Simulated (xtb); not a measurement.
# GFN0-xTB run of C3H10AsB (SMILES B[AsH]C(C)C)

Aim: a geometry optimisation of C3H10AsB. 

Program for the calculation: xtb 6.7.1.

6 further runs of the same task are left out: 6 set aside as unsound or not needed.

### Step 1. The system as given

C3H10AsB: 15 atoms, total charge 0, spin state singlet. As SMILES, `B[AsH]C(C)C`. All atoms were displaced at random from a relaxed shape. The run starts from this shape.

Bond lengths: B1–As2 1.870 Å, As2–C3 2.010 Å, C3–C4 1.480 Å, C3–C5 1.515 Å, B1–H6 1.255 Å, B1–H7 1.218 Å, As2–H8 1.462 Å, C3–H9 1.051 Å, C4–H10 1.127 Å, C4–H11 1.162 Å, C4–H12 1.149 Å, C5–H13 1.150 Å, C5–H14 1.002 Å, C5–H15 1.143 Å. Some angles: B1–As2–C3 103.3°, As2–C3–C4 110.9°, As2–C3–C5 112.0°, C4–C3–C5 107.9°, B1–As2–H8 96.2°, C3–As2–H8 94.2°, As2–B1–H6 118.4°, As2–B1–H7 130.8°, As2–C3–H9 106.5°, C4–C3–H9 110.6°.

### Step 2. A structure relaxation at GFN0-xTB

Input file input.inp:

```
$chrg 0
$spin 0
$end
```

Input file geom.xyz:

```xyz
15

B     -2.37992000     0.23975000     1.09586000
As    -1.29444000    -0.93769000     0.12966000
C      0.45115000     0.04848000    -0.00829000
C      1.57327000    -0.89339000    -0.21818000
C      0.45331000     1.03967000    -1.15450000
H     -2.28822000     1.46818000     0.85735000
H     -3.18531000     0.03150000     1.98530000
H     -0.87325000    -1.74222000     1.27535000
H      0.57128000     0.56983000     0.89600000
H      1.66896000    -1.62095000     0.63742000
H      2.63366000    -0.42071000    -0.26844000
H      1.46199000    -1.49075000    -1.19356000
H      1.44780000     1.61192000    -1.07486000
H      0.28040000     0.59632000    -2.03610000
H     -0.39661000     1.76369000    -0.90978000
```

Run with:

```console
xtb --opt vtight --gfn 0 --input input.inp -P 1 -- geom.xyz | tee geom.out
```

Standard output:

```text
* xtb version 6.7.1
[...]
          :  # basis functions                  46          :
[...]
          :  # electrons                        30          :
[...]
 Zeroth order Hamiltonian       ...        0 min,  0.001 sec ( 10.176%)
[...]
   *** GEOMETRY OPTIMIZATION CONVERGED AFTER 15 ITERATIONS ***
[...]
         ::                     SUMMARY                     ::
         :::::::::::::::::::::::::::::::::::::::::::::::::::::
         :: total energy             -15.673105386844 Eh    ::
         :: gradient norm              0.000043686349 Eh/a0 ::
         :: HOMO-LUMO gap              3.547870070498 eV    ::
         ::.................................................::
         :: H0 energy                -15.858595078043 Eh    ::
         :: repulsion energy           0.205917037031 Eh    ::
         :: electrostat energy        -0.016155066686 Eh    ::
         :: -> Gsolv                   0.000000000000 Eh    ::
         ::    -> Gsasa                0.000000000000 Eh    ::
         ::    -> Gshift               0.000000000000 Eh    ::
         :: dispersion energy         -0.004272279145 Eh    ::
         :: short-range corr.         -0.000000000000 Eh    ::
         :: add. restraining           0.000000000000 Eh    ::
         :: total charge               0.000000000000 e     ::
         :::::::::::::::::::::::::::::::::::::::::::::::::::::
[...]
        15        2.0000           -0.4008570             -10.9079 (HOMO)
        16                         -0.2704752              -7.3600 (LUMO)
[...]
     #   Z          covCN         q      C6AA      α(0)
     1   5 B        2.828    -0.148    41.217    10.460
     2  33 As       2.934    -0.049   238.211    28.043
     3   6 C        3.788     0.054    22.050     6.769
     4   6 C        3.799    -0.384    32.187     8.176
     5   6 C        3.804    -0.375    31.938     8.144
     6   1 H        0.937     0.061     2.190     2.314
     7   1 H        0.937     0.061     2.186     2.312
     8   1 H        0.969     0.037     2.484     2.463
     9   1 H        0.925     0.052     2.296     2.370
    10   1 H        0.924     0.111     1.684     2.029
    11   1 H        0.924     0.114     1.664     2.017
    12   1 H        0.924     0.121     1.603     1.980
    13   1 H        0.924     0.112     1.681     2.028
    14   1 H        0.924     0.120     1.610     1.984
[...]
          | TOTAL ENERGY              -15.673105386844 Eh   |
          | GRADIENT NORM               0.000043686349 Eh/α |
          | HOMO-LUMO GAP               3.547870070498 eV   |
           -------------------------------------------------
[...]
```

Standard error:

```text
normal termination of xtb
```

It also wrote xtbopt.xyz:

```text
15
 energy: -15.673105386844 gnorm: 0.000043686349 xtb: 6.7.1
B           -2.32142254253642        0.34297236821966        1.08552114217973
As          -1.30547153204749       -0.99000344054074        0.05320481155331
C            0.44218908012701        0.03039796749662        0.01295496726494
C            1.60812584708582       -0.92743122722136       -0.19193715764870
C            0.40457826330129        1.06865654919842       -1.09963624677174
H           -2.24351157241559        1.48487823147626        0.81631496948802
H           -3.04465262040431        0.01021855774087        1.94937252456574
H           -0.87049429877906       -1.78078335175016        1.27880924977000
H            0.57072684196687        0.53830675937643        0.96598670905853
H            1.60336081750214       -1.69331797208094        0.58499409322688
H            2.55203555869746       -0.38236191628720       -0.14804182303142
H            1.52741062741877       -1.40895764856522       -1.16797505113198
H            1.33274931893909        1.64091685003158       -1.10431131960494
H            0.29773762772711        0.57318790557197       -2.06617242963374
H           -0.42929141658262        1.75695036733385       -0.95585443928463
```

Run time: 0.16 s. Hardware: 1 thread of Intel Xeon at 2.50GHz (Skylake/Cascade Lake), shared host.

Steps, from the record of the run:

```tsv
step	energy from the first frame kept (eV)
0	0.0000
1	-0.6340
2	-0.6806
3	-0.7258
4	-0.7392
5	-0.7411
6	-0.7418
7	-0.7423
8	-0.7427
9	-0.7428
10	-0.7428
11	-0.7429
12	-0.7429
13	-0.7429
14	-0.7429
```

After the run. Bond lengths: B1–As2 1.968 Å, As2–C3 2.024 Å, C3–C4 1.523 Å, C3–C5 1.522 Å, B1–H6 1.176 Å, B1–H7 1.175 Å, As2–H8 1.522 Å, C3–H9 1.088 Å, C4–H10 1.091 Å, C4–H11 1.091 Å, C4–H12 1.091 Å, C5–H13 1.090 Å, C5–H14 1.091 Å, C5–H15 1.091 Å. Some angles: B1–As2–C3 96.6°, As2–C3–C4 110.3°, As2–C3–C5 109.7°, C4–C3–C5 110.5°, B1–As2–H8 94.4°, C3–As2–H8 91.8°, As2–B1–H6 120.2°, As2–B1–H7 120.8°, As2–C3–H9 108.7°, C4–C3–H9 108.7°.

### Step 3. What came out

At GFN0-xTB:

| quantity | value |
| --- | --- |
| total energy at the end | -15.67311 Eh |
| dipole moment | 2.06 D |
| HOMO energy | -10.91 eV |
| LUMO energy | -7.36 eV |
| HOMO–LUMO gap | 3.55 eV |
| dispersion energy | -11.22 kJ/mol |
| mean polarisability (D4 model) | 83.1 bohr³ |

At the final geometry: Bond lengths: B1–As2 1.968 Å, As2–C3 2.024 Å, C3–C4 1.523 Å, C3–C5 1.522 Å, B1–H6 1.176 Å, B1–H7 1.175 Å, As2–H8 1.522 Å, C3–H9 1.088 Å, C4–H10 1.091 Å, C4–H11 1.091 Å, C4–H12 1.091 Å, C5–H13 1.090 Å, C5–H14 1.091 Å, C5–H15 1.091 Å. Some angles: B1–As2–C3 96.6°, As2–C3–C4 110.3°, As2–C3–C5 109.7°, C4–C3–C5 110.5°, B1–As2–H8 94.4°, C3–As2–H8 91.8°, As2–B1–H6 120.2°, As2–B1–H7 120.8°, As2–C3–H9 108.7°, C4–C3–H9 108.7°. The optimisation took 15 steps and changed the energy by -0.743 eV.
